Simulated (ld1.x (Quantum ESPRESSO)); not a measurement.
# Pseudopotential generation for Ge: PAW, PBE

Aim: build the potential from the settings below, then test how well it stands in for the atom: other configurations, scattering, ghost states and the plane-wave cutoff that it needs.

The numbers are computed with ld1.x (Quantum ESPRESSO) 7.5 (PBE, scalar-relativistic, spin-unpolarised reference atom).

### 1 Settings

Typed settings, in words:

```json
{"element": "germanium (Ge, Z = 32)", "type": "PAW", "frozen core": "[Ar]", "valence charge": "14", "reference configuration": "3d10 4s2 4p2", "partial waves": "4s (bound): rcut 1.40, rcutus 1.50 bohr; 4s channel at -0.4 Ry: rcut 1.40, rcutus 1.50 bohr; 4p (bound): rcut 1.75, rcutus 2.05 bohr; 4p channel at 0.7 Ry: rcut 1.75, rcutus 2.05 bohr; 3d (bound): rcut 0.85, rcutus 1.05 bohr; 3d channel at -1.75 Ry: rcut 0.85, rcutus 1.05 bohr", "local potential": "all-electron potential smoothed inside 1.85 bohr (lloc = -1)", "core correction": "a·sin(br)/r model core, default radius (core density twice the valence density)", "augmentation charge": "PSQ, radius 0.95 bohr"}
```

An earlier all-electron run gives the scale for the radii.

All-electron outer shells of the reference configuration (PBE, scalar-relativistic, ld1.x):

```csv
shell,level (eV),outermost node (bohr),outermost maximum (bohr)
3s,-168.49,0.26,0.54
3p,-115.62,0.23,0.54
3d,-29.31,–,0.50
4s,-11.73,0.77,1.75
4p,-3.90,0.82,2.22
```

### 2 Generation

The input, Ge.in:

```
 &input
   title='Ge', zed=32., rel=1, dft='PBE', iswitch=3,
   config='[Ar] 3d10 4s2 4p2',
   nld=3, rlderiv=2.25, eminld=-4.0, emaxld=5.0, deld=0.02
 /
 &inputp
   pseudotype=3, lpaw=.true., tm=.true., lloc=-1, rcloc=1.85,
   nlcc=.true.,
   which_augfun='PSQ', rmatch_augfun=0.95,
   file_pseudopw='Ge.UPF', file_wfcaegen='ae.wfc', file_wfcncgen='nc.wfc', file_beta='beta', file_chi='chi', file_wfcusgen='us.wfc'
 /
6
4S  1  0   2.00   0.00  1.40  1.50  0.0
4S  1  0   0.00  -0.40  1.40  1.50  0.0
4P  2  1   2.00   0.00  1.75  2.05  0.0
4P  2  1   0.00   0.70  1.75  2.05  0.0
3D  3  2  10.00   0.00  0.85  1.05  0.0
3D  3  2   0.00  -1.75  0.85  1.05  0.0
 &test
   configts(1)='3d10 4s2 4p2'
 /
```

Run with:

```sh
$ ld1.x < Ge.in > Ge.out
```

What the program wrote to Ge.out (without the banner and most projector matrices):

```text
     Program LD1 v.7.5
     --------------------------- All-electron run ----------------------------

     Ge
     scalar relativistic calculation

     atomic number is 32.00
     dft =PBE   lsd =0 sic =0 latt =0  beta=0.20 tr2=1.0E-14
     Exchange-correlation= PBE
                           (   1   4   3   4   0   0   0)
     mesh =1207 r(mesh) = 100.41023 a.u. xmin = -7.00 dx = 0.01250
     1 Ry =  13.60569312 eV, c = 137.03599908

     n l     nl                  e(Ry)          e(Ha)          e(eV)
     1 0     1S 1( 2.00)      -805.6314      -402.8157    -10961.1741
     2 0     2S 1( 2.00)      -100.8250       -50.4125     -1371.7939
     2 1     2P 1( 6.00)       -88.1036       -44.0518     -1198.7111
     3 0     3S 1( 2.00)       -12.3839        -6.1919      -168.4909
     3 1     3P 1( 6.00)        -8.4979        -4.2490      -115.6205
     3 2     3D 1(10.00)        -2.1543        -1.0772       -29.3109
     4 0     4S 1( 2.00)        -0.8622        -0.4311       -11.7311
     4 1     4P 1( 2.00)        -0.2863        -0.1431        -3.8953

     final scf error:  3.0E-15 reached in  36 iterations

     Etot =   -4197.669992 Ry,   -2098.834996 Ha,  -57112.209742 eV

     Ekin =    4273.695468 Ry,    2136.847734 Ha,   58146.589038 eV
     Encl =  -10116.689522 Ry,   -5058.344761 Ha, -137644.573051 eV
     Eh   =    1804.321722 Ry,     902.160861 Ha,   24549.047641 eV
     Exc  =    -158.997660 Ry,     -79.498830 Ha,   -2163.273369 eV

     normalization and overlap integrals

     s(1S/1S) =  1.000000  <r> =   0.0470  <r2> =    0.0030  r(max) =   0.0309
     s(2S/2S) =  1.000000  <r> =   0.2100  <r2> =    0.0520  r(max) =   0.1754
     s(2P/2P) =  1.000000  <r> =   0.1837  <r2> =    0.0414  r(max) =   0.1418
     s(3S/3S) =  1.000000  <r> =   0.6242  <r2> =    0.4495  r(max) =   0.5402
     s(3P/3P) =  1.000000  <r> =   0.6470  <r2> =    0.4929  r(max) =   0.5402
     s(3D/3D) =  1.000000  <r> =   0.7365  <r2> =    0.6969  r(max) =   0.5012
     s(4S/4S) =  1.000000  <r> =   2.1162  <r2> =    5.1841  r(max) =   1.7494
     s(4P/4P) =  1.000000  <r> =   2.8993  <r2> =   10.0650  r(max) =   2.2184

     ------------------------ End of All-electron run ------------------------

     --------------------- Generating PAW atomic setup --------------------

      Generating local potential from pseudized AE potential:
      Matching radius rcloc =   1.8500

      Local pseudo, rcloc= 1.839 Estimated cut-off energy=     7.19 Ry

      Computing core charge for nlcc:

       r > 0.29 : true rho core
       r < 0.29 : rho core = a sin(br)/r    a=  83.97  b=   8.37

      Integrated core pseudo-charge :  11.52
      Wfc-us  4S rcutus= 1.506  Estimated cut-off energy=    18.57 Ry
      Wfc-us  4S rcutus= 1.506  Estimated cut-off energy=    19.11 Ry
      Wfc-us  4P rcutus= 2.032  Estimated cut-off energy=    17.87 Ry
      Wfc-us  4P rcutus= 2.032  Estimated cut-off energy=    19.62 Ry
      Wfc-us  3D rcutus= 1.061  Estimated cut-off energy=   103.81 Ry
      Wfc-us  3D rcutus= 1.061  Estimated cut-off energy=   106.97 Ry

     Required augmentation: PSQ   radius:    0.950000

     Q pseudized with Bessel functions
     Expected ecutrho=     494.7361 due to l1=  2   l2=  2

     Estimated PAW energy = -315.213356 Ryd

     The PAW screened D coefficients
     0.53534     0.58211     0.00000     0.00000     0.00000     0.00000
     0.58211     0.63253     0.00000     0.00000     0.00000     0.00000
     0.00000     0.00000     0.28789     0.31339     0.00000     0.00000
     0.00000     0.00000     0.31339     0.34293     0.00000     0.00000
     0.00000     0.00000     0.00000     0.00000    -7.42327    -4.04564
     0.00000     0.00000     0.00000     0.00000    -4.04564    -2.20623

     The PAW descreened D coefficients (US)
     0.88326     0.94177     0.00000     0.00000     0.00000     0.00000
     0.94177     1.00399     0.00000     0.00000     0.00000     0.00000
     0.00000     0.00000     0.32089     0.33728     0.00000     0.00000
     0.00000     0.00000     0.33728     0.35559     0.00000     0.00000
     0.00000     0.00000     0.00000     0.00000     0.35227    -2.70788
     0.00000     0.00000     0.00000     0.00000    -2.70788    -0.74691

     ------------------- End of pseudopotential generation -------------------

     [... the all-electron block is printed once more ...]


     Computing logarithmic derivative in   2.26038
     Computing logarithmic derivative in   2.26038
     Computing the partial wave expansion
     R is outside the sphere for l=    0 j= 0.00
     R is outside the sphere for l=    0 j= 0.00
     R is outside the sphere for l=    1 j= 0.00
     R is outside the sphere for l=    1 j= 0.00
     R is outside the sphere for l=    2 j= 0.00
     R is outside the sphere for l=    2 j= 0.00

     ---------------------- Testing the pseudopotential ----------------------

     Ge
     scalar relativistic calculation

     atomic number is 32.00   valence charge is 14.00
     dft = SLA  PW   PBX  PBC   lsd =0 sic =0 latt =0  beta=0.20 tr2=1.0E-14
     mesh =1207 r(mesh) = 100.41023 xmin = -7.00 dx = 0.01250

     n l     nl             e AE (Ry)        e PS (Ry)    De AE-PS (Ry)
     3 2     3D   1(10.00)       -2.15431       -2.15431       -0.00000
     1 0     4S   1( 2.00)       -0.86222       -0.86223        0.00000
     2 1     4P   1( 2.00)       -0.28630       -0.28630        0.00000

     eps = 3.0E-15  iter =  8

     Etot =   -4197.669992 Ry,   -2098.834996 Ha,  -57112.209742 eV
     Etotps =  -315.213371 Ry,    -157.606686 Ha,   -4288.696397 eV

     Ekin =     314.095647 Ry,     157.047824 Ha,    4273.488990 eV
     Encl =    -640.925199 Ry,    -320.462600 Ha,   -8720.231578 eV
     Ehrt =     170.613851 Ry,      85.306926 Ha,    2321.319705 eV
     Ecxc =    -158.997671 Ry,     -79.498835 Ha,   -2163.273514 eV
     (Ecc =     -34.853913 Ry,     -17.426957 Ha,    -474.211647 eV)

     ---------------------- End of pseudopotential test ----------------------
```

Run time: 1.7 s. Hardware: 1 thread of Neoverse-V2, shared host. (Generation and the later configuration tests together.)

Partial waves on a coarse radial grid (AE all-electron, PS pseudo):

```
r (bohr)    4p AE   4p PS   3d AE   3d PS
   0.103   0.1475  0.0047  0.1767  0.0109
   0.205   0.0361  0.0186  0.5926  0.0791
   0.308  -0.1393  0.0411  0.9338  0.2325
   0.410  -0.2340  0.0711  1.1093  0.4486
   0.513  -0.2400  0.1079  1.1518  0.6757
   0.615  -0.1858  0.1493  1.1111  0.8461
   0.718  -0.0990  0.1947  1.0274  0.9223
   0.820  -0.0008  0.2415  0.9273  0.9028
   0.923   0.0989  0.2893  0.8232  0.8219
   1.025   0.1916  0.3358  0.7243  0.7243
   1.128   0.2760  0.3809  0.6322  0.6322
   1.230   0.3492  0.4226  0.5500  0.5500
   1.332   0.4119  0.4610  0.4771  0.4771
   1.435   0.4651  0.4958  0.4124  0.4124
   1.538   0.5088  0.5264  0.3559  0.3559
   1.640   0.5436  0.5526  0.3074  0.3074
   1.743   0.5711  0.5748  0.2649  0.2649
   1.845   0.5915  0.5925  0.2284  0.2284
   1.948   0.6059  0.6060  0.1967  0.1967
   2.050   0.6150  0.6150  0.1695  0.1695
   2.153   0.6194  0.6194  0.1458  0.1458
   2.255   0.6198  0.6198  0.1255  0.1255
   2.358   0.6168  0.6168  0.1079  0.1079
   2.460   0.6108  0.6108  0.0929  0.0929
   2.562   0.6025  0.6025  0.0799  0.0799
   2.665   0.5920  0.5920  0.0686  0.0686
```

### 3 Configuration tests

The input, Ge.test.in:

```
 &input
   title='Ge', zed=32., rel=1, dft='PBE', iswitch=2,
   config='[Ar] 3d10 4s2 4p2'
 /
 &test
   file_pseudo='Ge.UPF', nconf=8,
   configts(1)='3d10 4s2 4p2',
   configts(2)='3d10 4s2 4p1',
   configts(3)='3d10 4s2 4p0',
   configts(4)='3d10 4s1 4p0',
   configts(5)='3d10 4s1 4p2',
   configts(6)='3d10 4s0 4p4',
   configts(7)='3d10 4s2 4p2.3',
   configts(8)='3d10 4s2 4p1.5'
 /
```

Run with:

```sh
$ ld1.x < Ge.test.in > Ge.test.out
```

Ge.test.out, the pseudopotential blocks:

```text
     ---------------------- Testing the pseudopotential ----------------------

     Ge
     scalar relativistic calculation

     atomic number is 32.00   valence charge is 14.00
     dft =SLA  PW   PBX  PBC   lsd =0 sic =0 latt =0  beta=0.20 tr2=1.0E-14
     mesh =1207 r(mesh) = 100.41023 xmin = -7.00 dx = 0.01250

     n l     nl             e AE (Ry)        e PS (Ry)    De AE-PS (Ry)
     3 2     3D   1(10.00)       -2.15431       -2.15431       -0.00000
     1 0     4S   1( 2.00)       -0.86222       -0.86223        0.00000
     2 1     4P   1( 2.00)       -0.28630       -0.28630        0.00000

     eps = 2.9E-15  iter =  8

     Etot =   -4197.669992 Ry,   -2098.834996 Ha,  -57112.209742 eV
     Etotps =  -315.213371 Ry,    -157.606686 Ha,   -4288.696397 eV

     Ekin =     314.095647 Ry,     157.047824 Ha,    4273.488990 eV
     Encl =    -640.925199 Ry,    -320.462600 Ha,   -8720.231578 eV
     Ehrt =     170.613851 Ry,      85.306926 Ha,    2321.319705 eV
     Ecxc =    -158.997671 Ry,     -79.498835 Ha,   -2163.273514 eV
     (Ecc =     -34.853913 Ry,     -17.426957 Ha,    -474.211647 eV)

     ---------------------- End of pseudopotential test ----------------------

     ---------------------- Testing the pseudopotential ----------------------

     Ge
     [...]
     n l     nl             e AE (Ry)        e PS (Ry)    De AE-PS (Ry)
     3 2     3D   1(10.00)       -2.81637       -2.81625       -0.00012
     1 0     4S   1( 2.00)       -1.45956       -1.45960        0.00003
     2 1     4P   1( 1.00)       -0.82628       -0.82629        0.00001

     eps = 2.5E-15  iter = 12

     Etot =   -4197.122869 Ry,   -2098.561434 Ha,  -57104.765750 eV
     Etotps =  -314.666169 Ry,    -157.333084 Ha,   -4281.251330 eV
     dEtot_ae =       0.547123 Ry
     dEtot_ps =       0.547202 Ry,   Delta E=      -0.000079 Ry

     [...]
     ---------------------- End of pseudopotential test ----------------------

     ---------------------- Testing the pseudopotential ----------------------

     Ge
     [...]
     n l     nl             e AE (Ry)        e PS (Ry)    De AE-PS (Ry)
     3 2     3D   1(10.00)       -3.61570       -3.61401       -0.00169
     1 0     4S   1( 2.00)       -2.14976       -2.14986        0.00010
     2 1     4P   1( 0.00)       -1.45571       -1.45579        0.00008

     eps = 3.5E-15  iter = 17

     Etot =   -4195.988126 Ry,   -2097.994063 Ha,  -57089.326796 eV
     Etotps =  -313.531229 Ry,    -156.765614 Ha,   -4265.809680 eV
     dEtot_ae =       1.681865 Ry
     dEtot_ps =       1.682143 Ry,   Delta E=      -0.000277 Ry

     [...]
     ---------------------- End of pseudopotential test ----------------------

     ---------------------- Testing the pseudopotential ----------------------

     Ge
     [...]
     n l     nl             e AE (Ry)        e PS (Ry)    De AE-PS (Ry)
     3 2     3D   1(10.00)       -4.63739       -4.62057       -0.01683  !
     1 0     4S   1( 1.00)       -2.97339       -2.97249       -0.00091
     2 1     4P   1( 0.00)       -2.20993       -2.20975       -0.00019

     eps = 5.9E-16  iter = 17

     Etot =   -4193.431031 Ry,   -2096.715516 Ha,  -57054.535744 eV
     Etotps =  -310.974074 Ry,    -155.487037 Ha,   -4231.017822 eV
     dEtot_ae =       4.238961 Ry
     dEtot_ps =       4.239297 Ry,   Delta E=      -0.000336 Ry

     [...]
     ---------------------- End of pseudopotential test ----------------------

     ---------------------- Testing the pseudopotential ----------------------

     Ge
     [...]
     n l     nl             e AE (Ry)        e PS (Ry)    De AE-PS (Ry)
     3 2     3D   1(10.00)       -2.94373       -2.93774       -0.00599  !
     1 0     4S   1( 1.00)       -1.53157       -1.53147       -0.00010
     2 1     4P   1( 2.00)       -0.88375       -0.88373       -0.00002

     eps = 9.3E-15  iter = 14

     Etot =   -4196.482228 Ry,   -2098.241114 Ha,  -57096.049396 eV
     Etotps =  -314.025482 Ry,    -157.012741 Ha,   -4272.534347 eV
     dEtot_ae =       1.187763 Ry
     dEtot_ps =       1.187889 Ry,   Delta E=      -0.000125 Ry

     [...]
     ---------------------- End of pseudopotential test ----------------------

     ---------------------- Testing the pseudopotential ----------------------

     Ge
     [...]
     n l     nl             e AE (Ry)        e PS (Ry)    De AE-PS (Ry)
     3 2     3D   1(10.00)       -2.40106       -2.38605       -0.01501  !
     1 0     4S   1( 0.00)       -0.99555       -0.99517       -0.00038
     2 1     4P   1( 4.00)       -0.38263       -0.38261       -0.00002

     eps = 1.0E-16  iter = 27

     Etot =   -4196.479660 Ry,   -2098.239830 Ha,  -57096.014458 eV
     Etotps =  -314.023107 Ry,    -157.011553 Ha,   -4272.502025 eV
     dEtot_ae =       1.190331 Ry
     dEtot_ps =       1.190264 Ry,   Delta E=       0.000067 Ry

     [...]
     ---------------------- End of pseudopotential test ----------------------

     ---------------------- Testing the pseudopotential ----------------------

     Ge
     [...]
     n l     nl             e AE (Ry)        e PS (Ry)    De AE-PS (Ry)
     3 2     3D   1(10.00)       -1.99138       -1.99128       -0.00010
     1 0     4S   1( 2.00)       -0.70960       -0.70960        0.00000
     2 1     4P   1( 2.30)       -0.14906       -0.14906        0.00000

     eps = 3.4E-15  iter = 11

     Etot =   -4197.734933 Ry,   -2098.867466 Ha,  -57113.093307 eV
     Etotps =  -315.278316 Ry,    -157.639158 Ha,   -4289.580020 eV
     dEtot_ae =      -0.064941 Ry
     dEtot_ps =      -0.064945 Ry,   Delta E=       0.000004 Ry

     [...]
     ---------------------- End of pseudopotential test ----------------------

     ---------------------- Testing the pseudopotential ----------------------

     Ge
     [...]
     n l     nl             e AE (Ry)        e PS (Ry)    De AE-PS (Ry)
     3 2     3D   1(10.00)       -2.46527       -2.46532        0.00005
     1 0     4S   1( 2.00)       -1.14653       -1.14655        0.00001
     2 1     4P   1( 1.50)       -0.54268       -0.54268        0.00000

     eps = 1.8E-15  iter = 15

     Etot =   -4197.464058 Ry,   -2098.732029 Ha,  -57109.407861 eV
     Etotps =  -315.007407 Ry,    -157.503704 Ha,   -4285.894117 eV
     dEtot_ae =       0.205934 Ry
     dEtot_ps =       0.205964 Ry,   Delta E=      -0.000029 Ry

     [...]
     ---------------------- End of pseudopotential test ----------------------
```

Energies count from the reference configuration 3d10 4s2 4p2; the error is all-electron less pseudo.

| valence configuration | charge | ΔE all-electron (eV) | error AE − PS (meV) |
| --- | --- | --- | --- |
| 3d10 4s2 4p1 | +1 | 7.444 | -1.1 |
| 3d10 4s2 4p0 | +2 | 22.883 | -3.8 |
| 3d10 4s1 4p0 | +3 | 57.674 | -4.6 |
| 3d10 4s1 4p2 | +1 | 16.160 | -1.7 |
| 3d10 4s0 4p4 | 0 | 16.195 | +0.9 |
| 3d10 4s2 4p2.3 | -0.3 | -0.884 | +0.1 |
| 3d10 4s2 4p1.5 | +0.5 | 2.802 | -0.4 |

### 4 Logarithmic derivatives

Taken from the files of the generation run. The phase is arctan(r·u′/u) with u = r·R, unwrapped, with energies in Ry. A pole is an energy at which the radial function vanishes at the test radius. The pseudo phase is shifted by a multiple of π to meet the all-electron one at the reference energy. Levels narrower than the energy grid can be missing from the poles. Where the grid stepped over a known ghost or core level, its pole and its step of π were put in at the level's energy. The last column is the largest difference on the grid between −1 and +1 Ry.

| channel | radius (bohr) | reference (Ry) | poles AE | poles PS | window around the reference with phases within 0.05 rad (Ry) | largest difference near zero (rad) |
| --- | --- | --- | --- | --- | --- | --- |
| s | 2.26 | -0.86 | 0.89 | -0.88, 0.89 | -0.9 to 4.8 | 0.000 |
| p | 2.26 | -0.29 | 2.23 | 2.22 | the whole range | 0.000 |
| d | 2.26 | -2.15 | -2.10, 4.58 | -2.10, 4.65 | the whole range | 0.001 |

Phases (rad) along the scan:

```
E (Ry)    d AE    d PS    s AE    s PS
 -4.00   1.349   1.349   1.290   4.432
 -3.52   1.332   1.332   1.258   4.399
 -3.04   1.307   1.307   1.210   4.352
 -2.56   1.252   1.252   1.135   4.277
 -2.08  -1.630  -1.630   0.997   4.139
 -1.60  -1.829  -1.829   0.674   3.816
 -1.12  -1.884  -1.884  -0.200   2.941
 -0.64  -1.941  -1.941  -1.035  -1.035
 -0.16  -2.021  -2.021  -1.342  -1.342
  0.32  -2.150  -2.150  -1.479  -1.479
  0.80  -2.399  -2.398  -1.559  -1.559
  1.28  -2.940  -2.936  -1.616  -1.616
  1.76  -3.732  -3.724  -1.663  -1.662
  2.24  -4.206  -4.200  -1.707  -1.706
  2.72  -4.426  -4.420  -1.754  -1.752
  3.20  -4.545  -4.540  -1.810  -1.806
  3.68  -4.620  -4.615  -1.884  -1.877
  4.16  -4.674  -4.669  -1.998  -1.982
  4.64  -4.718  -4.711  -2.202  -2.165
```

### 5 Plane-wave convergence, by spherical Bessel functions

This step uses the generator's waves and projectors in a separate script. Basis: spherical Bessel functions vanishing at 20 bohr, q² up to the cutoff; potential fixed at the reference.

All-electron valence levels (Ry): 4s -0.8622, 4p -0.2863, 3d -2.1543. The lowest levels of each channel (Ry) by cutoff; the last column sums, over occupied levels, occupation times the distance from the level at 400 Ry. A positive value is a state of the box, at any cutoff.

```
cutoff (Ry)     s #1     s #2     p #1     d #1    f #1  Σ f·Δε (mRy)
          8  -0.8493  -0.0330  -0.2850   0.0519  0.1080       22090.6
         15  -0.8604  -0.0333  -0.2862   0.0500  0.1080       22046.8
         25  -0.8619  -0.6559  -0.2863  -0.0089  0.1080       21455.1
         40  -0.8629  -0.8542  -0.2863  -1.2060  0.1080        9486.1
         55  -0.8744  -0.8616  -0.2863  -1.9037  0.1080        2506.8
         70  -0.8775  -0.8617  -0.2863  -2.1062  0.1080         481.6
        100  -0.8814  -0.8618  -0.2863  -2.1525  0.1080          18.2
        140  -0.8824  -0.8618  -0.2863  -2.1537  0.1080           6.3
        200  -0.8829  -0.8618  -0.2863  -2.1542  0.1080           1.3
        230  -0.8830  -0.8618  -0.2863  -2.1543  0.1080           0.5
        300  -0.8831  -0.8618  -0.2863  -2.1543  0.1080           0.2
        400  -0.8832  -0.8618  -0.2863  -2.1543  0.1080           0.0
```

The sum stays within 10 mRy from 140 Ry and within 1 mRy from 230 Ry. The sum leaves out empty levels, which can need more. Ghost test: ghost state, bound below the all-electron valence or empty levels of the same l: s at -12.0 eV.

### 6 Outcome

| quantity | value |
| --- | --- |
| cutoffs for 10 and 1 mRy, occupied levels | 140 Ry and 230 Ry |
| bound ghosts | s at -12.02 eV |
| largest test error (AE − PS) | -4.6 meV, for 3d10 4s1 4p0 |
| largest phase difference near zero energy, channels read | 0.001 rad |
| lowest eigenvalue of the overlap (Bessel basis) | 0.544 (s) |
| density cutoff estimated by the generator | 495 Ry |

What this shows: A bound ghost (s) makes it unfit for use: electrons can fall into a state that the atom doesn't have. By total energies transferability is very good: the largest error is 4.6 meV on 57.7 eV, for 3d10 4s1 4p0. Atomic tests can pass in spite of a ghost, since they solve only for the levels asked. By its cutoff, 140 Ry for the looser tolerance, it is very hard. The slowest level is 3d: taken alone it needs 140 Ry to come within 1 mRy, against 50 Ry for 4s. Near zero energy the phases of the channels with partial waves agree within 0.001 rad. The pseudo curves have a pole with no partner nearby in the atom's: s at -0.88 Ry.
